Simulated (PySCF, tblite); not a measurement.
# C₆H₁₁BrOSi: geometry, infrared bands and NMR shifts

What infrared bands and NMR shifts should C₆H₁₁BrOSi (`CC#C[Si@@H](Br)COCC`) show?

Programs: tblite 0.8.0 and PySCF 2.14.0, with density-fitted response routines of our own. Each step states its level of theory. These are calculated values for one molecule in the gas phase, unless marked as measured. Atoms count from 0, in the outputs and in this text.

## 1. The starting structure

20 atoms, charge 0, multiplicity 1; geometry from: force field or distance geometry start.

Bonds of the start (Å): C0–C1 1.47, C1–C2 1.19, C2–Si3 1.88, Si3–Br4 2.24, Si3–C5 1.89, C5–O6 1.43, O6–C7 1.42, C7–C8 1.52, C0–H9 1.09, C0–H10 1.09, C0–H11 1.09, Si3–H12 1.48, C5–H13 1.10, C5–H14 1.10, C7–H15 1.09, C7–H16 1.09, C8–H17 1.10, C8–H18 1.10, C8–H19 1.10.

## 2. Geometry optimisation with GFN2-xTB

The job: settings as JSON, then the geometry in Å.

```
{"job": {"kind": "relax", "xc": "GFN2-xTB", "basis": "xTB"}, "charge": 0, "multiplicity": 1}
C      4.974300     0.522000    -0.058500
C      3.620700    -0.050000     0.036400
C      2.537700    -0.539900     0.138700
Si     0.813200    -1.288100     0.273800
Br     0.732300    -2.392200     2.224000
C     -0.530800     0.033700     0.271000
O     -1.886600    -0.424300     0.310000
C     -2.810000     0.659200     0.363000
C     -4.213300     0.076700     0.390200
H      4.924900     1.503000    -0.539900
H      5.408200     0.652400     0.931600
H      5.620800    -0.125100    -0.643000
H      0.600800    -2.265200    -0.815900
H     -0.350200     0.691100     1.131600
H     -0.399800     0.640400    -0.634500
H     -2.693600     1.287400    -0.515100
H     -2.639300     1.258700     1.260800
H     -4.402500    -0.543200    -0.496500
H     -4.966700     0.880200     0.430300
H     -4.345500    -0.566300     1.268100
```

Command:

```sh
$ OMP_NUM_THREADS=1 python probes_run.py task.json out
```

One launch serves the whole session: the jobs run in the order shown.

Log:

```text
step      E/eV     max force
  0    -770.14898    2.330
  1    -770.09472    5.047
  2    -770.21749    0.481
  3    -770.22472    0.245
  4    -770.23975    0.647
  5    -770.25385    0.600
  6    -770.26736    0.391
  7    -770.27815    0.266
  8    -770.28620    0.320
  9    -770.29124    0.259
 10    -770.29471    0.146
 11    -770.29703    0.104
 12    -770.29872    0.105
 13    -770.30031    0.089
 14    -770.30206    0.118
 15    -770.30410    0.127
 16    -770.30641    0.121
 17    -770.30891    0.130
 18    -770.31152    0.125
 19    -770.31411    0.128
 20    -770.31655    0.115
 21    -770.31882    0.103
 22    -770.32082    0.103
 23    -770.32234    0.086
 24    -770.32345    0.088
 25    -770.32435    0.086
 26    -770.32519    0.068
 27    -770.32605    0.071
 28    -770.32696    0.080
 29    -770.32795    0.081
 30    -770.32906    0.086
 31    -770.33022    0.076
 32    -770.33118    0.076
 33    -770.33179    0.054
 34    -770.33217    0.039
 35    -770.33244    0.034
 36    -770.33264    0.026
 37    -770.33277    0.025
 38    -770.33287    0.022
 39    -770.33297    0.021
 40    -770.33310    0.023
 41    -770.33324    0.027
 42    -770.33336    0.025
 43    -770.33347    0.025
 44    -770.33356    0.024
 45    -770.33367    0.028
 46    -770.33376    0.025
 47    -770.33383    0.023
 48    -770.33390    0.020
 49    -770.33400    0.028
 50    -770.33415    0.036
 51    -770.33438    0.040
 52    -770.33464    0.039
 53    -770.33487    0.036
 54    -770.33508    0.036
 55    -770.33529    0.041
 56    -770.33553    0.036
 57    -770.33577    0.042
 58    -770.33599    0.034
 59    -770.33621    0.031
 60    -770.33649    0.049
 61    -770.33685    0.067
 62    -770.33726    0.065
 63    -770.33764    0.046
 64    -770.33794    0.032
 65    -770.33821    0.045
 66    -770.33847    0.053
 67    -770.33872    0.037
 68    -770.33893    0.030
 69    -770.33913    0.029
 70    -770.33938    0.053
 71    -770.33968    0.062
 72    -770.33993    0.042
 73    -770.34006    0.020
 74    -770.34012    0.015
 75    -770.34016    0.023
 76    -770.34023    0.027
 77    -770.34029    0.021
 78    -770.34034    0.015
 79    -770.34037    0.016
 80    -770.34041    0.019
 81    -770.34047    0.029
 82    -770.34054    0.028
 83    -770.34062    0.019
 84    -770.34067    0.019
 85    -770.34071    0.020
 86    -770.34076    0.019
 87    -770.34082    0.021
 88    -770.34087    0.016
 89    -770.34090    0.028
 90    -770.34094    0.023
 91    -770.34099    0.023
 92    -770.34104    0.023
 93    -770.34110    0.019
 94    -770.34114    0.023
 95    -770.34117    0.014
 96    -770.34119    0.012
 97    -770.34122    0.015
 98    -770.34124    0.016
 99    -770.34125    0.013
100    -770.34126    0.005
```

Hardware: 1 thread of Arm Neoverse V1, shared host.

Relaxation path: (not every step is listed) (the energy doesn't fall at every step)

```csv
step,energy from step 0 (eV),largest force (eV/Å)
0,0.0000,2.3304
1,0.0543,5.0468
2,-0.0685,0.4806
3,-0.0757,0.2450
4,-0.0908,0.6475
5,-0.1049,0.5998
6,-0.1184,0.3907
7,-0.1292,0.2657
8,-0.1372,0.3199
16,-0.1574,0.1213
24,-0.1745,0.0880
32,-0.1822,0.0757
40,-0.1841,0.0226
48,-0.1849,0.0204
56,-0.1865,0.0359
64,-0.1890,0.0323
72,-0.1909,0.0422
80,-0.1914,0.0187
88,-0.1919,0.0160
95,-0.1922,0.0136
96,-0.1922,0.0119
97,-0.1922,0.0146
98,-0.1923,0.0161
99,-0.1923,0.0131
100,-0.1923,0.0051
```

Close pairs (by a distance rule), those that changed most:

```csv
bond,before (Å),after (Å),change (Å)
C2–Si3,1.885,1.840,-0.045
C0–C1,1.473,1.442,-0.031
Si3–H12,1.479,1.454,-0.025
C5–O6,1.432,1.410,-0.022
C7–H15,1.086,1.103,+0.017
O6–C7,1.425,1.409,-0.016
C8–H18,1.102,1.086,-0.016
Si3–Br4,2.243,2.228,-0.014
```

The end geometry stands in the next job.

## 3. Harmonic vibrations with GFN2-xTB

The job: settings as JSON, then the geometry in Å.

```
{"job": {"kind": "ir", "xc": "GFN2-xTB", "basis": "xTB"}, "charge": 0, "multiplicity": 1}
C      4.976029     0.354631    -0.072253
C      3.609456    -0.095698     0.017131
C      2.462373    -0.462475     0.083160
Si     0.740851    -1.086886     0.258560
Br     0.647179    -2.131608     2.224261
C     -0.482809     0.363821     0.308937
O     -1.747540    -0.257534     0.266741
C     -2.831829     0.637207     0.354610
C     -4.125030    -0.159564     0.362866
H      5.017875     1.333424    -0.549547
H      5.405527     0.426767     0.926557
H      5.560701    -0.353421    -0.658961
H      0.358832    -2.075321    -0.737429
H     -0.379843     0.975864     1.217245
H     -0.351816     1.041700    -0.546947
H     -2.807663     1.331873    -0.501526
H     -2.743186     1.235113     1.276076
H     -4.215342    -0.732784    -0.556092
H     -4.972574     0.514520     0.449687
H     -4.126340    -0.848949     1.203062
```

Log:

```text
mode    cm-1     km/mol
  1     -12.4      0.04
  2      21.9      0.71
  3      40.6      0.32
  4      54.4      1.79
  5      68.6      1.43
  6     104.3      4.13
  7     120.8      2.44
  8     165.6      3.93
  9     206.0      8.04
 10     208.6     10.61
 11     226.6     27.64
 12     295.1     14.71
 13     319.4      3.63
 14     323.0      3.69
 15     396.2     30.27
 16     431.4     14.06
 17     558.8     16.05
 18     640.0    312.79
 19     647.8    184.73
 20     784.5    108.64
 21     809.9     80.11
 22     843.2     15.78
 23     919.0     14.09
 24    1010.8      5.80
 25    1013.1      5.29
 26    1062.2     20.59
 27    1105.5     39.28
 28    1116.0      6.05
 29    1138.6     83.11
 30    1153.0      4.75
 31    1196.1     36.70
 32    1256.7      3.38
 33    1287.8      7.44
 34    1352.7     13.06
 35    1380.8      5.09
 36    1402.9     13.07
 37    1440.5      8.00
 38    1441.5      8.74
 39    1475.6      3.02
 40    1493.1      7.37
 41    1496.4      5.61
 42    1502.2      0.53
 43    2318.8    334.68
 44    2327.7    216.61
 45    2830.9     80.16
 46    2837.1     85.31
 47    2867.4     43.86
 48    2877.1     72.25
 49    3006.6     13.43
 50    3008.3     11.94
 51    3013.8     13.35
 52    3045.5     25.49
 53    3045.8     26.55
 54    3049.9     25.25
```

Hardware: 1 thread of Arm Neoverse V1, shared host.

The strongest bands and the atoms that carry them (share of the mass-weighted mode):

```csv
cm⁻¹,km/mol,atoms
640,312.8,"H12 54 %, Si3 31 %"
648,184.7,H12 88 %
784,108.6,"C5 46 %, Si3 29 %, H14 12 %"
1139,83.1,"C7 37 %, O6 20 %, H18 12 %"
2319,334.7,"C1 52 %, C2 46 %"
2328,216.6,H12 96 %
2831,80.2,"H15 58 %, H16 34 %"
2837,85.3,"H13 47 %, H14 45 %"
```

## 4. NMR shieldings: PBE0/pcSseg-1

The job, as its differences from that of step 3:

```diff
@@ -1,2 +1,2 @@
-{"job": {"kind": "ir", "xc": "GFN2-xTB", "basis": "xTB"}, "charge": 0, "multiplicity": 1}
+{"job": {"kind": "nmr", "xc": "PBE0", "basis": "pcSseg-1"}, "charge": 0, "multiplicity": 1}
 C      4.976029     0.354631    -0.072253
```

Level: GIAO PBE0/pcSseg-1 NMR shielding, non-relativistic, gas phase.

Log:

```text
coarse grid: 77200 points
cycle   1  E = -3172.9099523989  dE = -2.508e-01  |g| = 9.334e-01  |ddm| = 4.296e+00
cycle   2  E = -3172.8594977535  dE =  5.045e-02  |g| = 9.094e-01  |ddm| = 1.490e+00
cycle   3  E = -3172.9994221275  dE = -1.399e-01  |g| = 2.700e-01  |ddm| = 1.010e+00
cycle   4  E = -3173.0108848750  dE = -1.146e-02  |g| = 7.373e-02  |ddm| = 2.123e-01
cycle   5  E = -3173.0118434692  dE = -9.586e-04  |g| = 3.937e-02  |ddm| = 8.366e-02
cycle   6  E = -3173.0122070287  dE = -3.636e-04  |g| = 8.701e-03  |ddm| = 3.189e-02
cycle   7  E = -3173.0122245188  dE = -1.749e-05  |g| = 1.172e-03  |ddm| = 8.164e-03
cycle   8  E = -3173.0122247668  dE = -2.481e-07  |g| = 4.055e-04  |ddm| = 1.333e-03
final grid: 162552 points
cycle   9  E = -3173.0122459106  dE = -4.097e-08  |g| = 4.929e-04  |ddm| = 2.724e-03
cycle  10  E = -3173.0122458403  dE =  7.031e-08  |g| = 7.237e-04  |ddm| = 9.165e-04
cycle  11  E = -3173.0122459606  dE = -1.203e-07  |g| = 1.788e-04  |ddm| = 5.953e-04
cycle  12  E = -3173.0122459684  dE = -7.762e-09  |g| = 1.278e-05  |ddm| = 1.291e-04
cycle  13  E = -3173.0122459684  dE = -3.502e-11  |g| = 4.348e-06  |ddm| = 1.652e-05
converged SCF energy = -3173.0122459684

GIAO shielding tensors (ppm)
atom      isotropic    diamagn.    paramagn.     s11        s22        s33       span
  0 C      181.040     252.228     -71.188    172.486    172.674    197.961     25.476
  1 C       70.185     276.414    -206.229    -23.998    -18.975    253.527    277.525
  2 C      103.304     259.002    -155.698     12.273     24.801    272.837    260.565
  3 Si     371.696     880.479    -508.783    320.050    388.072    406.967     86.917
  4 Br    2655.589    3125.761    -470.172   2496.704   2585.541   2884.521    387.817
  5 C      117.161     255.938    -138.777     89.123     96.488    165.872     76.749
  6 O      305.321     401.369     -96.049    272.829    314.381    328.752     55.923
  7 C      111.710     244.695    -132.985     75.790     92.807    166.532     90.743
  8 C      168.906     245.775     -76.869    152.990    167.771    185.956     32.965
  9 H       29.645      30.152      -0.507     24.417     27.974     36.545     12.128
 10 H       29.561      26.643       2.918     24.354     28.203     36.125     11.770
 11 H       29.587      25.319       4.268     24.482     27.770     36.509     12.027
 12 H       26.333      29.690      -3.357     23.343     23.531     32.124      8.782
 13 H       28.304      34.393      -6.089     25.059     28.065     31.789      6.731
 14 H       28.198      35.246      -7.048     24.143     28.034     32.417      8.273
 15 H       28.152      31.385      -3.232     24.004     27.520     32.933      8.928
 16 H       28.250      31.014      -2.764     24.257     27.818     32.676      8.419
 17 H       30.297      29.013       1.285     26.408     28.668     35.816      9.408
 18 H       30.785      25.526       5.259     26.702     27.665     37.987     11.285
 19 H       30.210      28.664       1.546     25.987     29.462     35.181      9.194
```

It took 65 s on 1 thread of Arm Neoverse V1, shared host; peak memory 1.2 GiB.

The references, computed at this level on geometries of the same kind, shield at (ppm): 1H TMS 31.72, 13C TMS 186.9, 29Si TMS 349.2, 17O H2O 336.1, 79Br HBr 2622. Their shielding less the atom's gives the shift. The references are single molecules in the gas phase, so shifts against H2O, NH3, PH3, H3PO4 or CFCl3 are not on the usual liquid scales and can be off by tens of ppm. Atoms listed in one row are averaged.

```csv
atoms,environment,σ (ppm),δ (ppm),δ scaled to CDCl3
C1,alkyne carbon,70.2,116.7,112.0
C2,alkyne carbon,103.3,83.6,79.7
C7,sp3 CH2 bonded to O,111.7,75.2,71.5
C5,sp3 CH2 bonded to O and Si,117.2,69.8,66.2
C8,methyl carbon,168.9,18.0,15.7
C0,propargylic methyl carbon,181.0,5.9,3.8
H12,"hydrogen on a silicon bonded to 2 C, Br",26.33,5.38,–
H15,hydrogen on an sp3 CH2 bonded to O,28.15,3.56,3.47
H14,hydrogen on an sp3 CH2 bonded to O and Si,28.20,3.52,3.42
H16,hydrogen on an sp3 CH2 bonded to O,28.25,3.47,3.37
H13,hydrogen on an sp3 CH2 bonded to O and Si,28.30,3.41,3.32
"H9, H10, H11",hydrogen on a propargylic methyl carbon,29.60,2.12,2.10
"H17, H18, H19",hydrogen on a methyl carbon,30.43,1.29,1.32
Si3,"silicon bonded to 2 C, Br, H",371.7,-22.5,–
Br4,bromine bonded to Si,2656,-34,–
O6,ether oxygen,305.3,30.8,–
```

The scaled column applies a straight-line fit of computed shieldings to shifts measured in CDCl3, with any fitted terms for Cl, Br or S neighbours (root-mean-square error 0.16 ppm for H, 1.9 ppm for C).

The run also stored atomic charges by several schemes (e):

```csv
atoms,Mulliken,IAO,Hirshfeld,ESP fit
C0,-0.16,-0.44,-0.09,-0.54
C1,-0.12,0.03,-0.01,0.21
C2,-0.44,-0.40,-0.19,-0.39
Si3,0.91,0.91,0.36,0.31
Br4,-0.38,-0.27,-0.13,-0.16
C5,-0.24,-0.34,-0.09,0.08
O6,-0.53,-0.40,-0.14,-0.42
C7,0.01,-0.04,0.01,0.34
C8,-0.28,-0.42,-0.12,-0.35
```

Mayer bond orders: C0–C1 1.18, C1–C2 2.54, C2–Si3 0.99, Si3–Br4 0.92, Si3–C5 0.90, C5–O6 0.88, O6–C7 0.91, C7–C8 1.07.

## 5. Summary of results

| quantity | value |
| --- | --- |
| strongest single infrared mode (GFN2-xTB) | 2319 cm⁻¹, 335 km/mol |
| zero-point energy (GFN2-xTB) | 95.4 kcal/mol |
| 13C shifts against TMS (PBE0/pcSseg-1) | 116.7, 83.6, 75.2, 69.8, 18.0, 5.9 ppm |
| 1H shifts against TMS (PBE0/pcSseg-1, means over atoms taken as alike) | 5.38, 3.56, 3.52, 3.47, 3.41, 2.12, 1.29 ppm |
| 29Si shifts against TMS (PBE0/pcSseg-1) | -22.5 ppm |
| 79Br shifts against HBr (PBE0/pcSseg-1) | -34 ppm |
| 17O shifts against H2O (PBE0/pcSseg-1) | 30.8 ppm |

In words: Over 100 steps the energy fell by 0.192 eV; of the close pairs, C2–Si3 changed most, 1.885 to 1.840 Å. The lowest mode is slightly imaginary (12i cm⁻¹), a soft motion within the noise of the Hessian, so the minimum is not strictly shown. The strongest single mode, at 2319 cm⁻¹, moves mainly C1 and C2. GFN2-xTB is a fitted tight-binding method: band positions and strengths are rough. Its intensities can rank the bands wrongly. At PBE0/pcSseg-1: The widest tensor belongs to Br4: span 388 ppm, with a paramagnetic part of -470 ppm. Spin-orbit coupling is left out, which matters for shieldings and couplings at and beside the heavy atoms.
